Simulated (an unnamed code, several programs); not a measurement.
An ordered 4-atom cell of CuScSe₂ on the rocksalt lattice (R-3m), relaxed with PBE in the unnamed code (plane waves, PAW): space group R-3m (No. 166), trigonal; conventional cell a = 3.872 Å, c = 18.303 Å, 19.81 Å³ an atom. Around Cu lie 6 Se at 2.68 Å; around Sc lie 6 Se at 2.73 Å; around Se lie 3 Cu at 2.68 Å and 3 Sc at 2.73 Å. The cell was then scaled with its shape and fractional coordinates held, which makes it stiffer than a relaxed compression. The cell comes from a prototype generator: it can be a known phase or a hypothetical one. Spin polarisation is off.

```csv
V (Å³/atom),E (meV/atom)
18.619,19.61
19.214,4.71
19.808,0.00
20.996,15.30
```

(1) Pass a cubic E = c₀ + c₁u + c₂u² + c₃u³, with u = V − 19.659 Å³, through these points.

(2) Where is the minimum, and what bulk modulus follows?

(3) Predict the energy and the pressure at the withheld volume, 20.402 Å³.

## Answers

(1) c₀ = 0.31, c₁ = -3.945, c₂ = 12.866, c₃ = -1.1425 (meV and Å³).

(2) dE/du = 0 at u = +0.157, so V₀ = 19.82 Å³. B = V₀ d²E/dV² = 19.82 × (2c₂ + 6c₃u) = 19.82 × 24.659 = 489 meV/Å³, and 1 meV/Å³ is 0.16022 GPa: 78 GPa. A third-order Birch-Murnaghan fit to all five points gives 19.82 Å³ and 78 GPa.

(3) With u = +0.743: E ≈ 4.01 meV and P = −dE/dV ≈ -2.13 GPa. The run gives 3.96 meV and, from its stress, -2.12 GPa.

Run times: 5 of the runs behind this (PBE single point; inputs of 4 atoms) needed 3.1 to 3.5 s of wall time each (median 3.4 s), on 2 threads of Arm Neoverse V1. Launch command: `dft run input.yaml --threads 2 --pin off --max-ram 2764MiB --backend cpu --events-out ev --progress --plain --runs-dir out`. The hosts were shared, so the times are rough. The unnamed code was a development build.
